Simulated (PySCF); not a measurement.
# C2H7NO2Si: runs on many settings

Which settings matter for C2H7NO2Si (`CO[SiH2]NC=O`)?

Programs: PySCF 2.14.0, with density-fitted response routines of our own. Each step states its level of theory. These are calculated values for one molecule, in the gas phase or a continuum, unless marked as measured. Atoms are numbered from 0 throughout.

### 1 The starting structure

13 atoms, charge 0, multiplicity 1; geometry from: GFN2-xTB.

Bonds of the start (Å): C0–O1 1.39, O1–Si2 1.62, Si2–N3 1.75, N3–C4 1.34, C4–O5 1.21, C0–H6 1.09, C0–H7 1.09, C0–H8 1.09, Si2–H9 1.46, Si2–H10 1.46, N3–H11 1.01, C4–H12 1.11.

### 2 J couplings: PBE0/pcSseg-0

Job settings and geometry (Å):

```
{"job": {"kind": "j", "xc": "PBE0", "basis": "pcSseg-0"}, "charge": 0, "multiplicity": 1}
C     -2.068972     0.045011     1.693638
O     -1.090589     0.361511     0.752313
Si     0.294455    -0.440789     0.487730
N      0.911853     0.567653    -0.797154
C      2.096604     0.227731    -1.318109
O      2.726994    -0.726406    -0.934862
H     -2.474222    -0.951952     1.510485
H     -1.656240     0.068919     2.704032
H     -2.869355     0.780769     1.612350
H      1.185050    -0.397172     1.643364
H      0.059909    -1.797805     0.003688
H      0.425590     1.374464    -1.153001
H      2.454534     0.888553    -2.129528
```

Level: PBE0/pcSseg-0 indirect spin-spin coupling, non-relativistic, gas phase.

Started as:

```
$ OMP_NUM_THREADS=1 python probes_run.py task.json out
```

The driver reads the jobs from task.json and runs them one after another.

Log:

```text
coarse grid: 11376 points
cycle   1  E = -573.5371231307  dE =  9.473e-01  |g| = 9.449e-01  |ddm| = 3.583e+00
cycle   2  E = -573.0253138456  dE =  5.118e-01  |g| = 1.869e+00  |ddm| = 3.400e+00
cycle   3  E = -573.6997673329  dE = -6.745e-01  |g| = 2.756e-01  |ddm| = 2.551e+00
cycle   4  E = -573.7138643780  dE = -1.410e-02  |g| = 8.436e-02  |ddm| = 3.420e-01
cycle   5  E = -573.7152027399  dE = -1.338e-03  |g| = 1.288e-02  |ddm| = 9.122e-02
cycle   6  E = -573.7152374557  dE = -3.472e-05  |g| = 4.175e-03  |ddm| = 1.641e-02
cycle   7  E = -573.7152404610  dE = -3.005e-06  |g| = 1.461e-03  |ddm| = 5.444e-03
final grid: 105360 points
cycle   8  E = -573.7012848671  dE = -1.177e-05  |g| = 7.992e-03  |ddm| = 1.699e-02
cycle   9  E = -573.7012536998  dE =  3.117e-05  |g| = 1.501e-02  |ddm| = 2.049e-02
cycle  10  E = -573.7012970528  dE = -4.335e-05  |g| = 1.767e-03  |ddm| = 1.515e-02
cycle  11  E = -573.7012976670  dE = -6.142e-07  |g| = 1.997e-04  |ddm| = 1.730e-03
cycle  12  E = -573.7012976736  dE = -6.668e-09  |g| = 8.097e-05  |ddm| = 2.799e-04
cycle  13  E = -573.7012976750  dE = -1.349e-09  |g| = 1.799e-05  |ddm| = 1.075e-04
cycle  14  E = -573.7012976751  dE = -7.628e-11  |g| = 5.362e-06  |ddm| = 2.526e-05
converged SCF energy = -573.7012976751

Indirect spin-spin couplings (Hz)
  i      j    bonds     total        FC       PSO       DSO        SD
  0 C    1 O    1     10.241    11.985    -1.601    -0.144         -
  0 C    2 Si   2     -0.939    -1.350     0.381     0.050    -0.021
  0 C    3 N    3     -2.863    -2.894     0.018     0.034    -0.021
  0 C    4 C    4      0.607     0.658     0.026    -0.077         -
  0 C    6 H    1    144.389   142.771     0.739     0.879         -
  0 C    7 H    1    144.459   142.842     0.739     0.879         -
  0 C    8 H    1    163.207   161.753     0.614     0.841         -
  0 C    9 H    3     -0.050     0.075     0.020    -0.145         -
  0 C   10 H    3     -0.050     0.075     0.020    -0.145         -
  0 C   11 H    4     -0.384    -0.176     0.056    -0.264         -
  0 C   12 H    5      0.583     0.767     0.090    -0.274         -
  1 O    2 Si   1    -31.299   -24.448    -6.976     0.073     0.052
  1 O    3 N    2     12.195    12.339    -0.151     0.010    -0.004
  1 O    4 C    3     -5.193    -5.113    -0.122     0.042         -
  1 O    6 H    2     -2.577    -1.872    -0.774     0.069         -
  1 O    7 H    2     -2.584    -1.879    -0.774     0.069         -
  1 O    8 H    2    -10.101    -9.262    -0.886     0.046         -
  1 O    9 H    2     -5.121    -5.360     0.086     0.153         -
  1 O   10 H    2     -5.115    -5.355     0.086     0.153         -
  1 O   11 H    3     -0.685    -0.632     0.090    -0.143         -
  1 O   12 H    4     -1.057    -1.122    -0.087     0.152         -
  2 Si   3 N    1     41.276    42.437    -1.775     0.058     0.556
  2 Si   4 C    2      1.111     0.984     0.050     0.002     0.075
  2 Si   5 O    3      5.016     4.053     0.619     0.012     0.332
  2 Si   6 H    3     -1.073    -1.213     0.105     0.064    -0.029
  2 Si   7 H    3     -1.053    -1.193     0.105     0.064    -0.029
  2 Si   8 H    3    -16.141   -16.183    -0.191     0.387    -0.154
  2 Si   9 H    1   -310.967  -312.186     1.428    -0.492     0.283
  2 Si  10 H    1   -310.905  -312.124     1.427    -0.492     0.283
  2 Si  11 H    2     -0.164    -0.588     0.135     0.303    -0.014
  2 Si  12 H    3     -8.288    -8.453    -0.144     0.342    -0.033
  3 N    4 C    1    -29.217   -32.948     3.739    -0.132     0.125
  3 N    5 O    2      4.803     6.964    -3.143    -0.012     0.995
  3 N    6 H    4      0.208     0.135    -0.035     0.112    -0.004
  3 N    7 H    4      0.209     0.136    -0.035     0.112    -0.004
  3 N    8 H    4      0.258     0.201    -0.033     0.088     0.002
  3 N    9 H    2     -3.415    -3.454    -0.026     0.066    -0.001
  3 N   10 H    2     -3.419    -3.457    -0.027     0.066    -0.001
  3 N   11 H    1    -89.997   -86.974    -2.545    -0.559     0.080
  3 N   12 H    2    -12.357   -12.878     0.435     0.081     0.005
  4 C    5 O    1     27.115    11.408    15.834    -0.127         -
  4 C    6 H    5     -0.249    -0.042     0.034    -0.241         -
  4 C    7 H    5     -0.249    -0.042     0.034    -0.241         -
  4 C    8 H    5     -0.218    -0.032     0.055    -0.241         -
  4 C    9 H    3      0.053     0.312    -0.176    -0.083         -
  4 C   10 H    3      0.051     0.310    -0.176    -0.083         -
  4 C   11 H    2     -3.880    -2.172    -1.279    -0.429         -
  4 C   12 H    1    193.008   191.786    -0.051     1.273         -
  5 O    9 H    4     -1.041    -1.117     0.148    -0.073         -
  5 O   10 H    4     -1.043    -1.119     0.148    -0.072         -
  5 O   11 H    3     -0.961    -2.734     1.344     0.429         -
  5 O   12 H    2     -7.245    -9.663     2.085     0.333         -
  6 H    7 H    2    -11.187   -10.051     1.021    -2.157         -
  6 H    8 H    2    -12.398   -11.115     1.060    -2.343         -
  6 H    9 H    4     -0.381     0.305     0.171    -0.858         -
  6 H   10 H    4      0.610     0.149    -0.301     0.761         -
  6 H   11 H    5     -0.747     0.003     0.304    -1.055         -
  6 H   12 H    6     -0.668    -0.032     0.305    -0.941         -
  7 H    8 H    2    -12.383   -11.098     1.061    -2.345         -
  7 H    9 H    4      0.608     0.149    -0.301     0.759         -
  7 H   10 H    4     -0.382     0.306     0.172    -0.859         -
  7 H   11 H    5     -0.748     0.003     0.304    -1.054         -
  7 H   12 H    6     -0.668    -0.032     0.305    -0.941         -
  8 H    9 H    4     -1.276    -0.272     0.426    -1.429         -
  8 H   10 H    4     -1.275    -0.272     0.425    -1.428         -
  8 H   11 H    5     -0.292    -0.011     0.068    -0.349         -
  8 H   12 H    6     -0.555    -0.029     0.265    -0.791         -
  9 H   10 H    2     15.777    17.482     0.087    -1.792         -
  9 H   11 H    3     -0.932     0.700     0.553    -2.186         -
  9 H   12 H    4     -1.139    -0.185     0.483    -1.437         -
 10 H   11 H    3     -0.934     0.698     0.553    -2.185         -
 10 H   12 H    4     -1.134    -0.181     0.483    -1.436         -
 11 H   12 H    3      1.145     1.311    -0.172     0.007         -
```

Run time: 7.9 s. Hardware: 1 thread of Intel Xeon Platinum 8488C, shared host.

This basis has no tight s functions, so the Fermi-contact terms are rough.

Couplings of 1 Hz or more over one to four bonds, nine at most for each number, with means over like pairs (isotopes 13C, 1H, 15N, 17O, 29Si):

```csv
pair,bonds,J (Hz),Fermi contact (Hz),dihedral (°)
Si2–H9,1,-310.9,-312.2,–
C4–H12,1,193.0,191.8,–
C0–H6,1,150.7,149.1,–
N3–H11,1,-90.0,-87.0,–
Si2–N3,1,41.3,42.4,–
O1–Si2,1,-31.3,-24.4,–
N3–C4,1,-29.2,-32.9,–
C4–O5,1,27.1,11.4,–
C0–O1,1,10.2,12.0,–
H9–H10,2,15.8,17.5,–
N3–H12,2,-12.4,-12.9,–
O1–N3,2,12.2,12.3,–
H6–H7,2,-12.0,-10.8,–
O5–H12,2,-7.2,-9.7,–
O1–H9,2,-5.1,-5.4,–
O1–H6,2,-5.1,-4.3,–
N3–O5,2,4.8,7.0,–
C4–H11,2,-3.9,-2.2,–
Si2–H12,3,-8.3,-8.5,180
Si2–H6,3,-6.1,-6.2,–
O1–C4,3,-5.2,-5.1,180
Si2–O5,3,5.0,4.1,0
C0–N3,3,-2.9,-2.9,180
H11–H12,3,1.1,1.3,0
H9–H12,4,-1.1,-0.2,–
O1–H12,4,-1.1,-1.1,–
O5–H9,4,-1.0,-1.1,–
```

Means hide unlike values in this fixed geometry: O1–H6 from -10.1 to -2.6 Hz; Si2–H6 from -16.1 to -1.1 Hz. They hold only if the pairs exchange fast.

The spin-dipole term was solved for some atoms only; pairs without it lack that part.

The response was solved for the nuclei of C, H, N, Si alone, so couplings that need other nuclei can be missing.

Quadrupole couplings from the field gradients of the same density:

```csv
atom,isotope,eQq/h (MHz),η
O1,17O,-11.8,0.53
O5,17O,9.872,0.03
N3,14N,-3.810,0.34
```

### 3 Excited states and response: PBE0/def2-SVPD

Settings changed since step 2:

```diff
@@ -1,2 +1,2 @@
-{"job": {"kind": "j", "xc": "PBE0", "basis": "pcSseg-0"}, "charge": 0, "multiplicity": 1}
+{"job": {"kind": "uv", "xc": "PBE0", "basis": "def2-SVPD", "nstates": 12, "ntriplets": 0, "tda": false}, "charge": 0, "multiplicity": 1}
 C     -2.068972     0.045011     1.693638
```

Level: TDDFT PBE0/def2-SVPD, vertical, gas phase, core orbitals frozen in the response.

Log:

```text
coarse grid: 11376 points
cycle   1  E = -574.1952386532  dE =  8.868e-01  |g| = 9.405e-01  |ddm| = 4.755e+00
cycle   2  E = -573.6595974800  dE =  5.356e-01  |g| = 1.879e+00  |ddm| = 2.952e+00
cycle   3  E = -574.3582738948  dE = -6.987e-01  |g| = 2.530e-01  |ddm| = 2.208e+00
cycle   4  E = -574.3692058151  dE = -1.093e-02  |g| = 1.082e-01  |ddm| = 2.812e-01
cycle   5  E = -574.3714977253  dE = -2.292e-03  |g| = 1.509e-02  |ddm| = 1.051e-01
cycle   6  E = -574.3715389414  dE = -4.122e-05  |g| = 6.558e-03  |ddm| = 1.932e-02
cycle   7  E = -574.3715471639  dE = -8.223e-06  |g| = 1.456e-03  |ddm| = 7.452e-03
final grid: 105360 points
cycle   8  E = -574.4531498651  dE = -2.503e-06  |g| = 1.334e-02  |ddm| = 7.251e-02
cycle   9  E = -574.4530607787  dE =  8.909e-05  |g| = 2.518e-02  |ddm| = 2.954e-02
cycle  10  E = -574.4531833211  dE = -1.225e-04  |g| = 2.491e-03  |ddm| = 2.039e-02
cycle  11  E = -574.4531845451  dE = -1.224e-06  |g| = 3.182e-04  |ddm| = 2.178e-03
cycle  12  E = -574.4531845642  dE = -1.911e-08  |g| = 1.152e-04  |ddm| = 4.129e-04
cycle  13  E = -574.4531845671  dE = -2.869e-09  |g| = 2.460e-05  |ddm| = 1.375e-04
cycle  14  E = -574.4531845672  dE = -1.190e-10  |g| = 9.635e-06  |ddm| = 3.992e-05
converged SCF energy = -574.4531845672

Static polarisability (au): isotropic 64.392, principal 51.377 61.956 79.842

Singlet excitations
state   eV       nm        f      main configurations
  1   5.7160    216.9   0.00078   H->L 0.98
  2   6.9548    178.3   0.00281   H->L+1 0.47, H-1->L 0.29, H->L+2 0.19
  3   7.1658    173.0   0.00471   H-1->L+1 0.60, H-1->L+2 0.24, H-2->L+1 0.11
  4   7.2430    171.2   0.03881   H->L+2 0.60, H->L+1 0.34
  5   7.2929    170.0   0.00270   H-2->L+1 0.81, H-1->L+2 0.12
  6   7.4088    167.3   0.00024   H-1->L+2 0.62, H-1->L+1 0.30
  7   7.5960    163.2   0.11935   H-1->L 0.40, H-2->L 0.34, H->L+2 0.11
  8   7.7249    160.5   0.13691   H-2->L 0.58, H->L+3 0.17, H-1->L 0.10
  9   7.7807    159.3   0.01202   H-2->L+2 0.81, H-2->L+3 0.09
 10   7.8732    157.5   0.07741   H->L+3 0.70, H-1->L 0.11
 11   7.9743    155.5   0.00232   H-1->L+3 0.85
 12   8.1091    152.9   0.00306   H->L+4 0.59, H->L+5 0.33
```

Wall time 23 s (1 thread of Intel Xeon Platinum 8488C, shared host); peak memory 0.69 GiB.

The orbitals next to the gap, with their largest atomic shares:

```csv
orbital,eV,atoms
HOMO−3,-9.29,"O1 51 %, C0 17 %, H8 9 %"
HOMO−2,-8.42,"O1 51 %, C0 11 %, Si2 11 %"
HOMO−1,-8.12,"N3 43 %, O5 28 %, C4 9 %"
HOMO,-7.78,"O5 65 %, C4 14 %, H12 8 %"
LUMO,0.23,"C4 40 %, O5 27 %, N3 17 %"
LUMO+1,0.29,"Si2 29 %, C0 20 %, O1 10 %"
LUMO+2,0.57,"Si2 20 %, H11 19 %, C4 18 %"
```

With each of the 12 states as a Gaussian band of 0.4 eV half-width at 1/e, the curve within the window shown has maxima at 161 nm (ε 14,000) L/(mol cm). Beyond the last state computed it falls off for lack of states. The curve at chosen wavelengths:

```json
{"nm": "147", "ε (L/mol/cm)": "1037"}
{"nm": "151", "ε (L/mol/cm)": "4069"}
{"nm": "155", "ε (L/mol/cm)": "9277"}
{"nm": "158", "ε (L/mol/cm)": "12636"}
{"nm": "162", "ε (L/mol/cm)": "13455"}
{"nm": "166", "ε (L/mol/cm)": "10407"}
{"nm": "170", "ε (L/mol/cm)": "6444"}
{"nm": "173", "ε (L/mol/cm)": "4106"}
{"nm": "177", "ε (L/mol/cm)": "2073"}
{"nm": "181", "ε (L/mol/cm)": "952"}
{"nm": "185", "ε (L/mol/cm)": "389"}
{"nm": "188", "ε (L/mol/cm)": "184"}
{"nm": "192", "ε (L/mol/cm)": "62"}
{"nm": "196", "ε (L/mol/cm)": "21"}
{"nm": "200", "ε (L/mol/cm)": "13"}
{"nm": "203", "ε (L/mol/cm)": "15"}
{"nm": "207", "ε (L/mol/cm)": "21"}
{"nm": "211", "ε (L/mol/cm)": "28"}
{"nm": "215", "ε (L/mol/cm)": "31"}
{"nm": "218", "ε (L/mol/cm)": "31"}
{"nm": "222", "ε (L/mol/cm)": "28"}
{"nm": "226", "ε (L/mol/cm)": "22"}
{"nm": "230", "ε (L/mol/cm)": "16"}
{"nm": "233", "ε (L/mol/cm)": "11"}
{"nm": "237", "ε (L/mol/cm)": "7"}
{"nm": "241", "ε (L/mol/cm)": "4"}
```

Further results of this job:

```csv
property,computed
dipole moment (D),3.56
polarisability (Å³),9.54
HOMO–LUMO gap (eV),8.02
−ε(HOMO) (eV),7.78
```

(Continued in part 2 of 2.)
